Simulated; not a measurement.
# O on a two-dimensional sheet of GaN of the honeycomb type: a line through an energy map, part 3 of 4

Aim: follow the energy of O on a two-dimensional sheet of GaN of the honeycomb type (2 atoms of substrate and one adsorbate in a 1 × 1 cell) along one coordinate, height of O3 above the plane of Ga1, with the other held at position of O3 along the long diagonal of the hexagonal surface cell, from above Ga1 = 1.85 Å.

DFT PBE+D3(BJ), scalar-relativistic, plane waves, PAW. Earlier steps stand in the parts before.

### Step 7. Grid point (1.85 Å, 2.43 Å)

Input file input.yaml:

```yaml
crystal:
  lattice:
    - [3.2065728721, 0.0, 0.0]
    - [-1.603286436, 2.7769735663, 0.0]
    - [0.0, 0.0, 17.0]
  atoms:
    - { symbol: Ga, position: [0.3333333333, 0.6666666667, 0.2352941176] }
    - { symbol: "N", position: [0.6666666667, 0.3333333333, 0.2352941176] }
    - { symbol: O, position: [0.6666666667, 0.3333333333, 0.3782352941], spin: 2.0 }
basis:
  ecutwfc: 420
kpoints:
  mp_grid: { grid: [9, 9, 1] }
hamiltonian:
  xc: pbe
  pseudopotentials: { kind: paw, paw: { folder: soft_1 } }
  dispersion: d3bj
scf:
  occupations: { method: gaussian, width: 0.05 }
output:
  forces: true
  eigenvalues: true
  populations: true
magnetization:
  spin_polarized: true
efield:
  axis: 3
  dipole_correction: true
  ramp_width: 0.04
```

Run with:

```console
dft run input.yaml --threads 1 --pin off --max-ram 3072MiB --backend cpu --events-out ev --progress --plain --runs-dir out
```

Log:

```text
Warning: RAYON_NUM_THREADS=1 ignored (pool sized by the plan → 1); use --threads N
Engine: dft, aarch64-unknown-linux-gnu
Pseudopotentials: kind: paw
Pseudopotential: Ga, paw, valence charge 13, recommended cutoff 420 eV (normal), <dir>
Pseudopotential: N, paw, valence charge 5, recommended cutoff 420 eV (normal), <dir>
Pseudopotential: O, paw, valence charge 6, recommended cutoff 420 eV (normal), <dir>
Functional definition: PBE
  parameter kappa = 0.804
  parameter beta = 0.06672455060314922
  exchange = pbe_x(kappa = kappa, mu = beta*pi^2/3)
  correlation = pbe_c(beta = beta)
Crystal: 3 atoms, lattice volume = 151.378 Å³
Basis set: ecut = 420 eV, 2985 PW (Γ), exchange–correlation on 48×48×240 points (8 copies of the dense FFT grid, shifted against one another)
Bands: 17, of which v1, the nominal top of the filled ones, is band 12 counted from 1 (11 counted from 0)
Symmetry: 6 space group operations
k-points: 12 of 81 (time reversal used)
Non-local potential: Ga, projectors of the file, l = 0: 2, l = 1: 2, l = 2: 3, l = 3: 1
Non-local potential: N, projectors of the file, l = 0: 2, l = 1: 2, l = 2: 1
Non-local potential: O, projectors of the file, l = 0: 2, l = 1: 2, l = 2: 1
PAW form: soft (Blöchl's): semilocal exchange-correlation on the pseudo side does not see the compensation charge
PAW one-centre angular grid: Ga, 590 points (default); XC on 64 Gauss nodes
PAW one-centre angular grid: N, 110 points (default); XC on 64 Gauss nodes
PAW one-centre angular grid: O, 110 points (default); XC on 64 Gauss nodes
Starting moments: Σ|m| = 2 μB on 1 of 3 sites
Initial wavefunctions: pseudopotential atomic-orbital guess
Functional: x = pbe(κ = 0.804, μ = 0.2195149727645171), c = pbe(β = 0.06672455060314922)
SCF iter   1: F=—  HF=-4732.207995 eV  |F-HF|=—  |Δ(HF+E_count)|=         —  Δρ=3.76e-2 (↑3.76e-2 ↓3.55e-2)  dr2=9.52e0  dr2_m=9.34e-2  M=2.000 μB ∫|m|=2.026 μB  β_m=1.00  ethr=3.10e-3  p=0.000 e·Å  D=2.74e-6 V/Å  ΔV_dip=-0.00 eV  dr2_dipole=3.61e-3  V_vac-E_F(+/−)=7.74/7.74 eV  ⟨swp⟩=6.5  Hψ=2298  notcnv=0
efield: sawtooth ramp at fractional position 0.7868 (placed from the atoms, in the widest stretch of the axis that holds none; the zero of the levels goes with the place), width 0.0400; the density the first Hamiltonian is built on has a dipole p = 0.000 e·Å; the dipole correction subtracts the counter field D = 2.74e-6 V/Å, which shifts the + side's vacuum level by -0.00 eV against the − side's; the planar-averaged density in the ramp window peaks in size at 5.1e-6 e/Å³
preconditioner: auto → none  [insulator: Δε(μ)=0.057 eV  Ē_g=15.062 eV  σ=0.050 eV  W_gap=0.58  n_scr=10 (ndim 8)  ℏωp=14.8 eV  f_vac=0.653  D(μ)=2.35/eV (n_scr^D=8)  ε∞_Penn≈2.0]
SCF iter   2: F=—  HF=-4730.346308 eV  |F-HF|=—  |Δ(HF+E_count)|=    1.86e0  Δρ=4.99e-2 (↑2.53e-2 ↓4.99e-2)  dr2=1.46e1  dr2_m=7.89e-1  M=0.913 μB ∫|m|=1.121 μB  β_m=0.30  ethr=3.10e-3  p=-0.023 e·Å  D=-2.79e-2 V/Å  ΔV_dip=0.47 eV  dr2_dipole=2.92e0  V_vac-E_F(+/−)=7.19/6.72 eV  ⟨swp⟩=3.0  Hψ=1071  notcnv=0  defer=20  κ⁻¹=1.0e0(r=1)
preconditioner: auto → LDOS  [metal: Δε(μ)=0.035 eV  Ē_g=14.925 eV  σ=0.050 eV  W_gap=0.35  n_scr=10 (ndim 8)  ℏωp=14.8 eV  f_vac=0.661  D(μ)=3.16/eV (n_scr^D=10)]
spin=Collinear: LDOS preconditioning applied to the charge; magnetization (m = ρ↑ − ρ↓) channel mixes plain (no charge-response kernel on spin).
SCF iter   3: F=—  HF=-4729.991777 eV  |F-HF|=—  |Δ(HF+E_count)|=   3.55e-1  Δρ=1.54e-2 (↑1.54e-2 ↓1.19e-2)  dr2=8.48e-1  dr2_m=8.80e-2  M=2.000 μB ∫|m|=2.032 μB  β_m=1.00  ethr=3.10e-3  p=-0.128 e·Å  D=-1.52e-1 V/Å  ΔV_dip=2.59 eV  dr2_dipole=3.26e-4  V_vac-E_F(+/−)=8.05/5.46 eV  ⟨swp⟩=2.7  Hψ=813  notcnv=0  defer=19  κ⁻¹=2.9e-2(r=2)
SCF iter   4: F=—  HF=-4729.833830 eV  |F-HF|=—  |Δ(HF+E_count)|=   1.58e-1  Δρ=5.51e-3 (↑5.51e-3 ↓5.33e-3)  dr2=8.14e-2  dr2_m=3.23e-3  M=2.000 μB ∫|m|=2.048 μB  β_m=0.30  ethr=3.10e-3  p=-0.163 e·Å  D=-1.95e-1 V/Å  ΔV_dip=3.31 eV  dr2_dipole=3.02e-4  V_vac-E_F(+/−)=7.80/4.49 eV  ⟨swp⟩=2.3  Hψ=746  notcnv=0  defer=17  κ⁻¹=5.3e-4(r=3)
SCF iter   5: F=—  HF=-4729.857169 eV  |F-HF|=—  |Δ(HF+E_count)|=   2.33e-2  Δρ=2.35e-3 (↑1.92e-3 ↓2.35e-3)  dr2=2.06e-2  dr2_m=3.58e-3  M=2.000 μB ∫|m|=2.051 μB  β_m=1.20  ethr=3.39e-4  p=-0.153 e·Å  D=-1.83e-1 V/Å  ΔV_dip=3.11 eV  dr2_dipole=4.11e-3  V_vac-E_F(+/−)=7.69/4.58 eV  ⟨swp⟩=3.0  Hψ=695  notcnv=0  defer=17
Mixer restart at iter 5: flushing history
spin-set hold released at iteration 5 (site moments contracting): the magnetisation degrees of freedom join the quasi-Newton model from the next iteration; the mixer history was flushed
SCF iter   6: F=—  HF=-4729.867157 eV  |F-HF|=—  |Δ(HF+E_count)|=   9.99e-3  Δρ=1.15e-3 (↑1.15e-3 ↓1.13e-3)  dr2=9.14e-3  dr2_m=3.11e-5  M=2.000 μB ∫|m|=2.061 μB  β_m=0.39  ethr=8.56e-5  p=-0.165 e·Å  D=-1.97e-1 V/Å  ΔV_dip=3.35 eV  dr2_dipole=1.35e-3  V_vac-E_F(+/−)=7.67/4.32 eV  ⟨swp⟩=2.5  Hψ=581  notcnv=0  defer=17
density mixer auto → msr1: a metal under ldos (density of states about μ 0.77 of a free-electron gas's, 10 screened modes)
SCF iter   7: F=—  HF=-4729.873695 eV  |F-HF|=—  |Δ(HF+E_count)|=   6.54e-3  Δρ=1.29e-3 (↑9.55e-4 ↓1.29e-3)  dr2=1.13e-3  dr2_m=1.43e-3  M=2.000 μB ∫|m|=2.069 μB  β_m=0.55  ethr=3.81e-5  p=-0.174 e·Å  D=-2.08e-1 V/Å  ΔV_dip=3.53 eV  dr2_dipole=3.18e-5  V_vac-E_F(+/−)=7.65/4.12 eV  ⟨swp⟩=2.2  Hψ=605  notcnv=0  defer=17
SCF iter   8: F=—  HF=-4729.877093 eV  |F-HF|=—  |Δ(HF+E_count)|=   3.40e-3  Δρ=5.92e-4 (↑5.92e-4 ↓5.25e-4)  dr2=3.83e-4  dr2_m=2.88e-4  M=2.000 μB ∫|m|=2.068 μB  β_m=0.71  ethr=4.72e-6  p=-0.172 e·Å  D=-2.06e-1 V/Å  ΔV_dip=3.49 eV  dr2_dipole=8.84e-6  V_vac-E_F(+/−)=7.63/4.13 eV  ⟨swp⟩=2.2  Hψ=909  notcnv=0  defer=18
SCF iter   9: F=—  HF=-4729.878175 eV  |F-HF|=—  |Δ(HF+E_count)|=   1.08e-3  Δρ=2.03e-4 (↑2.03e-4 ↓1.41e-4)  dr2=1.90e-4  dr2_m=3.07e-6  M=2.000 μB ∫|m|=2.066 μB  β_m=0.61  ethr=1.60e-6  p=-0.168 e·Å  D=-2.01e-1 V/Å  ΔV_dip=3.41 eV  dr2_dipole=3.91e-6  V_vac-E_F(+/−)=7.60/4.18 eV  ⟨swp⟩=2.2  Hψ=775  notcnv=0  defer=19
SCF iter  10: F=—  HF=-4729.878131 eV  |F-HF|=—  |Δ(HF+E_count)|=   4.43e-5  Δρ=3.60e-5 (↑3.60e-5 ↓2.67e-5)  dr2=3.19e-6  dr2_m=4.84e-7  M=2.000 μB ∫|m|=2.066 μB  β_m=0.66  ethr=7.91e-7  p=-0.169 e·Å  D=-2.02e-1 V/Å  ΔV_dip=3.43 eV  dr2_dipole=6.31e-8  V_vac-E_F(+/−)=7.59/4.17 eV  ⟨swp⟩=2.0  Hψ=616  notcnv=0  defer=19
SCF iter  11: F=—  HF=-4729.878113 eV  |F-HF|=—  |Δ(HF+E_count)|=   1.72e-5  Δρ=1.58e-5 (↑1.56e-5 ↓1.58e-5)  dr2=8.53e-7  dr2_m=5.15e-8  M=2.000 μB ∫|m|=2.066 μB  β_m=0.62  ethr=1.33e-8  p=-0.169 e·Å  D=-2.02e-1 V/Å  ΔV_dip=3.43 eV  dr2_dipole=2.43e-8  V_vac-E_F(+/−)=7.59/4.17 eV  ⟨swp⟩=2.0  Hψ=672  notcnv=0  defer=19
iter 12 met the thresholds in force, and the SCF goes on: an eigenvalue changes by 6.67 meV, over its tolerance of 0.50 meV (output.eigenvalues, Limitations)
SCF iter  12: F=-4729.878115 eV  HF=-4729.878115 eV  |F-HF|=4.25e-7  |Δ(HF+E_count)|=   1.37e-6  Δρ=5.05e-6 (↑4.04e-6 ↓5.05e-6)  dr2=9.41e-8  dr2_m=8.71e-9  M=2.000 μB ∫|m|=2.066 μB  β_m=0.70  ethr=4.17e-10  p=-0.168 e·Å  D=-2.01e-1 V/Å  ΔV_dip=3.42 eV  dr2_dipole=6.03e-9  V_vac-E_F(+/−)=7.59/4.17 eV  ⟨swp⟩=8.4  Hψ=2469  notcnv=0
iter 13 met the thresholds in force, and the SCF goes on: an eigenvalue changes by 4.25 meV, over its tolerance of 0.50 meV (output.eigenvalues, Limitations)
SCF iter  13: F=-4729.878115 eV  HF=-4729.878115 eV  |F-HF|=3.74e-8  |Δ(HF+E_count)|=   4.42e-7  Δρ=1.02e-6 (↑1.02e-6 ↓8.83e-7)  dr2=2.12e-9  dr2_m=5.77e-10  M=2.000 μB ∫|m|=2.066 μB  β_m=1.00  ethr=3.92e-10  p=-0.168 e·Å  D=-2.01e-1 V/Å  ΔV_dip=3.42 eV  dr2_dipole=2.47e-10  V_vac-E_F(+/−)=7.59/4.17 eV  ⟨swp⟩=4.6  Hψ=1708  notcnv=0
Mixer restart at iter 13: flushing history
SCF iter  14: F=-4729.878115 eV  HF=-4729.878115 eV  |F-HF|=1.23e-8  |Δ(HF+E_count)|=   4.07e-8  Δρ=9.50e-7 (↑6.06e-7 ↓9.50e-7)  dr2=1.02e-8  dr2_m=5.18e-10  M=2.000 μB ∫|m|=2.066 μB  ethr=8.81e-12  p=-0.168 e·Å  D=-2.01e-1 V/Å  ΔV_dip=3.42 eV  dr2_dipole=3.27e-9  V_vac-E_F(+/−)=7.59/4.17 eV  ⟨swp⟩=2.8  Hψ=1493  notcnv=0
SCF 1 converged in 14 iterations: F = -4729.878115 eV  dr2 = 1.02e-8
SCF converged after 14 iterations
an eigenvalue changed by more than its tolerance at an iteration that met the thresholds in force, so the SCF went on 2 times, its first undamped step at iteration 13: the last check found none over its tolerance
Magnetization: 2.0000 μB (13.0000 up, 11.0000 down)
Absolute magnetization: 2.0664 μB (∫|ρ↑−ρ↓|, with the PAW one-centre terms)
Spin contamination: 0.0124 ħ² per cell (⟨S²⟩ above its minimum at these occupations)
Per-site moments (μB) at R_I (Å): [(0.0012874285128106266, 0.7636677307358867), (0.1602554962211899, 0.7636677307358867), (1.7033292198174428, 1.00237500020625)]
Free energy (F): -4729.878115 eV
Harris-Foulkes:  -4729.878115 eV  (|F-HF|=1.23e-8)
Internal energy: -4729.877263 eV  (E = F + TS)
E sigma→0 (E₀):  -4729.877689 eV
Entropy (-TS):   -0.000852 eV (-0.284 meV/atom)
Fermi energy:    -2.991478 eV
Dipole field:    D = -0.201456 V/Å  (p = -0.168532 e·Å, saw-weighted, corrected)
Work function:   Φ+ = 7.5918 eV   Φ− = 4.1670 eV
Levels:          The Fermi level and band energies are counted from a zero that moves with the ramp; work functions are not
--- Per-component energies (eV) ---
  E_band       = -304.945441
  E_kinetic    = 396.781588
  E_local      = -12053.285800  (includes V_loc(G=0)·N_el)
  E_nonlocal   = -1.951955
  E_hartree    = 6022.844193
  E_xc         = -189.084933
  E_vxc        = -215.477455  (∫ρ·V_xc dr)
  E_paw        = -2283.618657  (= ΣΔE_a)
  E_vpaw       = -473.799460  (= ΣTr[D̂ρ^β])
  E_aug_tail   = 0.001349  (compensation charges beyond the density's cutoff)
  E_efield     = 0.016976  (sawtooth field / dipole correction)
  E_vefield    = -2.903283  (∫n·V_field dr)
  E_ewald      = 3378.694972
  E_disp       = -0.274997  (pairwise vdW)
  E_smearing   = -0.000852  (= −TS)
  E_closure    = 0.000000  (closes the sum)
  Σ components = -4729.878115   (vs F -4729.878115, Δ=0.00e0)
--- Forces (eV/Å), atoms counted from 1 ---
  atom   1  Ga     0.00000000     0.00000000     0.91087378
  atom   2  N     -0.00000000     0.00000000    -0.56676294
  atom   3  O     -0.00000000    -0.00000000    -0.34401876
  max |Σ_I F_I| component: 9.21e-5 eV/Å
--- Band table (eV; the first three rows and the last of 24) ---
  k-point 0 ↑: bands = ["-20.9512", "-19.3357", "-17.3753", "-17.3753", "-17.1028", "-17.1028", "-16.4169", "-7.4572", "-5.1457", "-5.0519", "-5.0519", "-4.3405", "-4.3405", "-1.3892", "0.8643", "2.4843", "3.8755"]
  k-point 1 ↑: bands = ["-20.9196", "-19.2482", "-17.3769", "-17.3406", "-17.1174", "-17.1049", "-16.3570", "-7.3417", "-5.5341", "-5.1663", "-5.1099", "-4.8534", "-4.5517", "-0.7056", "1.1491", "2.6403", "4.0422"]
  k-point 2 ↑: bands = ["-20.8397", "-19.0382", "-17.3625", "-17.2506", "-17.1537", "-17.1104", "-16.1611", "-7.1641", "-7.0495", "-5.5126", "-5.3729", "-4.9198", "-4.7152", "0.2703", "1.8355", "2.9347", "4.3831"]
  k-point 11 ↓: bands = ["-18.5841", "-17.5595", "-17.3101", "-17.1654", "-17.1514", "-17.0642", "-14.8354", "-9.5054", "-8.2240", "-4.3147", "-3.5243", "-3.4148", "-1.7183", "1.6667", "3.8829", "5.0814", "6.5949"]
--- Löwdin populations: 3 sites ---
  site symbol       q [e]    m [muB]
     0     Ga     12.0873    -0.0265
     1      N      5.7469     0.2169
     2      O      6.1065     1.8127
  spilling = 0.002469 (of n_electrons = 24.000000)
```

Wall time 12 s (1 thread of Arm Neoverse V1, shared host); peak memory 0.36 GiB.

Read from this run: work function 7.59 eV (top face), 4.17 eV (bottom face); dipole along +c -0.169 e·Å per cell.

### Step 8. Grid point (1.85 Å, 2.93 Å)

input.yaml: that of step 7 with these lines changed.

```diff
@@ -8,3 +8,3 @@
     - { symbol: "N", position: [0.6666666667, 0.3333333333, 0.2352941176] }
-    - { symbol: O, position: [0.6666666667, 0.3333333333, 0.3782352941], spin: 2.0 }
+    - { symbol: O, position: [0.6666666667, 0.3333333333, 0.4076470588], spin: 2.0 }
 basis:
@@ -23,2 +23,6 @@
   populations: true
+  write_density: true
+  write_potential: true
+  elf: true
+  volumetric_format: npy
 magnetization:
```

Run with:

```console
dft run input.yaml --threads 1 --pin off --max-ram 3072MiB --backend cpu --events-out ev --progress --plain --runs-dir out
```

Log:

```text
[... 46 lines left out ...]
SCF 1 converged in 13 iterations: F = -4729.674976 eV  dr2 = 3.13e-9
WARN: The output density's exchange-correlation potential varies sharply where the density is thin. Do not read a vacuum level from v_tot or v_xc, or from such a field of the output density. On a cell that repeats whose density bears no net charge and no dipole along the vacuum's axis use v_es (v_loc + v_h of the components); under efield.dipole_correction with no amplitude use v_es + v_field, which holds any external_charges[].barrier, or the levels of the report's work_function block, which leave it out; under a non-zero efield.amplitude the vacuum is tilted and has no level; on a cell that repeats and bears such a dipole with no correction it is tilted too, and efield.dipole_correction with no amplitude gives each side of its ramp a level where efield: is served; in a cell that repeats whose density bears a net charge (total_charge, or a fill off its count) it is curved and has none; of a slab under crystal.periodic whose density bears no net charge use v_es, which has a level on each side, short of where the two are joined; of another it falls or rises all the way out and has none; of a slab beside external_charges read slab_vacuum_level instead, which it has where they leave it neutral. The grid or the basis barely resolves most such structure, and the values can differ between equally converged runs; as a rule a tighter scf.convergence.dr2_threshold does not remove it. Where the density itself ripples (under the LDA too) a higher basis.ecutwfc lessens it. The files hold the spikes' plane waves up to the density's cutoff. Files: v_tot_of_output_density and the like, and their columns of v_z.tsv (output.write_potential); v_xc_of_output_density and the like, and their columns of v_comp_z.tsv (output.write_potential_components). Measured: with its Gaussian average of σ = 0.25 Å subtracted twice, the exchange-correlation potential is over 0.1 eV at 366 of the grid points where the equally averaged density (valence and model cores) is under 1e-3 e/Å³, and 0.789 eV at the most among them, at an averaged density of 8.2e-7 e/Å³. The input density's (outcome.potential() and, of a run that writes arrays, v_tot and v_xc) is over 0.1 eV, so measured, at 435 points of its own thin density, 1.15 eV at the most. See output.write_potential in the manual, Limitations
SCF converged after 13 iterations
Magnetization: 2.0000 μB (13.0000 up, 11.0000 down)
Absolute magnetization: 2.0432 μB (∫|ρ↑−ρ↓|, with the PAW one-centre terms)
Spin contamination: 0.0090 ħ² per cell (⟨S²⟩ above its minimum at these occupations)
Per-site moments (μB) at R_I (Å): [(0.0007186357313920885, 0.7636677307358867), (0.08653857355323323, 0.7636677307358867), (1.8587345782870872, 1.2086250001650003)]
Free energy (F): -4729.674976 eV
Harris-Foulkes:  -4729.674976 eV  (|F-HF|=1.77e-8)
Internal energy: -4729.674103 eV  (E = F + TS)
E sigma→0 (E₀):  -4729.674540 eV
Entropy (-TS):   -0.000873 eV (-0.291 meV/atom)
Fermi energy:    -3.148892 eV
Dipole field:    D = -0.155367 V/Å  (p = -0.129975 e·Å, saw-weighted, corrected)
Work function:   Φ+ = 7.3194 eV   Φ− = 4.6781 eV
Levels:          The Fermi level and band energies are counted from a zero that moves with the ramp; work functions are not
--- Per-component energies (eV) ---
  E_band       = -300.541363
  E_kinetic    = 396.034186
  E_local      = -11306.264137  (includes V_loc(G=0)·N_el)
  E_nonlocal   = -2.032762
  E_hartree    = 5651.433317
  E_xc         = -188.767730
  E_vxc        = -214.998175  (∫ρ·V_xc dr)
  E_paw        = -2283.415717  (= ΣΔE_a)
  E_vpaw       = -473.436605  (= ΣTr[D̂ρ^β])
  E_aug_tail   = 0.001364  (compensation charges beyond the density's cutoff)
  E_efield     = 0.010097  (sawtooth field / dipole correction)
  E_vefield    = -2.711165  (∫n·V_field dr)
  E_ewald      = 3003.585057
  E_disp       = -0.257779  (pairwise vdW)
  E_smearing   = -0.000873  (= −TS)
  E_closure    = 0.000000  (closes the sum)
  Σ components = -4729.674976   (vs F -4729.674976, Δ=0.00e0)
--- Forces (eV/Å), atoms counted from 1 ---
  atom   1  Ga     0.00000000     0.00000000     0.55278478
  atom   2  N     -0.00000000     0.00000000    -0.18660362
  atom   3  O     -0.00000000    -0.00000000    -0.36619258
  max |Σ_I F_I| component: 1.14e-5 eV/Å
--- Band table (eV; the first three rows and the last of 24) ---
  k-point 0 ↑: bands = ["-21.2003", "-19.0046", "-17.0545", "-17.0545", "-16.7939", "-16.7939", "-16.1110", "-7.1563", "-5.8001", "-5.2452", "-5.2452", "-4.0092", "-4.0092", "-1.1961", "1.2607", "2.8304", "3.6199"]
  k-point 1 ↑: bands = ["-21.1742", "-18.9136", "-17.0576", "-17.0199", "-16.8088", "-16.7960", "-16.0472", "-7.0784", "-5.6846", "-5.4026", "-5.2733", "-4.9543", "-4.2511", "-0.4887", "1.5254", "2.9634", "3.8928"]
  k-point 2 ↑: bands = ["-21.1073", "-18.6964", "-17.0473", "-16.9304", "-16.8456", "-16.8015", "-15.8394", "-6.9142", "-6.7430", "-5.7695", "-5.3467", "-5.2090", "-4.8097", "0.5331", "2.1086", "3.2091", "4.5750"]
  k-point 11 ↓: bands = ["-18.2231", "-17.6875", "-17.0056", "-16.8925", "-16.8434", "-16.7472", "-14.5514", "-9.1810", "-7.8945", "-3.7332", "-3.6008", "-3.5704", "-2.3289", "1.7210", "3.9864", "5.3862", "6.3971"]
--- Löwdin populations: 3 sites ---
  site symbol       q [e]    m [muB]
     0     Ga     12.0975    -0.0194
     1      N      5.7859     0.1188
     2      O      6.0597     1.9036
  spilling = 0.002369 (of n_electrons = 24.000000)
```

Run time: 9.7 s. Hardware: 1 thread of Arm Neoverse V1, shared host; peak memory 0.37 GiB.

This gives work function 7.32 eV (top face), 4.68 eV (bottom face); dipole along +c -0.130 e·Å per cell.

By site:

```csv
atom,moment in the atom's sphere (μB),Löwdin electrons
Ga1,0.00,12.10
N2,0.09,5.79
O3,1.86,6.06
```

Density in a lattice plane of the grid's cell (edges 3.21 and 17.00 Å, at 0.333 of the third edge), which holds N and O.

Ten even steps from ' ' (0.00 e/Å³) to '@' (7.37 e/Å³):
```
            
            
            
            
            
            
            
            
            
            
        ..  
      --@@--
            
            
      ::==::
      ......
            
            
            
            
```
Columns run along the first of these edges and rows up along the second, over one cell in 6 and 20 even steps from the bottom left corner. Atoms in the plane (fractional): N at (0.67, 0.24), O at (0.67, 0.41).

ELF in the same plane.

Ten even steps from '0' (0.00) to '9' (0.85):
```
000000
000000
000000
000000
000000
000000
000000
000000
000000
000000
303888
606959
000343
212565
424949
424999
111454
000010
000000
000000
```
Columns run along the first of these edges and rows up along the second, over one cell in 6 and 20 even steps from the bottom left corner. Atoms in the plane (fractional): N at (0.67, 0.24), O at (0.67, 0.41).

Both are smooth fields of the valence electrons: close to the nuclei they are not physical.

Spin density (up less down) in a lattice plane of the grid's cell (edges 3.21 and 17.00 Å, at 0.333 of the third edge), which holds N and O.

Values in e/Å³, 12 rows by 6 columns:
```
0.00 0.00 0.00 0.00 0.00 0.00
0.00 0.00 0.00 0.00 0.00 0.00
0.00 0.00 0.00 0.00 0.00 0.00
0.00 0.00 0.00 0.00 0.00 0.00
0.00 0.00 0.00 0.00 0.00 0.00
0.00 0.00 0.00 0.00 0.01 0.00
0.03 0.00 0.03 0.62 2.66 0.59
0.00 0.00 0.00 0.01 0.02 0.01
0.00 0.00 0.00 0.03 0.21 0.03
0.00 0.00 0.00 0.01 0.01 0.01
0.00 0.00 0.00 0.00 0.00 0.00
0.00 0.00 0.00 0.00 0.00 0.00
```
Columns run along the first of these edges and rows up along the second, over one cell in 6 and 12 even steps from the bottom left corner. Atoms in the plane (fractional): N at (0.67, 0.24), O at (0.67, 0.41).

Maxima of ELF outside the ion cores: 0.87 in the shell around O, 0.6 Å from O; 0.84 on the N–Ga line, 0.6 Å from N.

(Continued in part 4 of 4.)
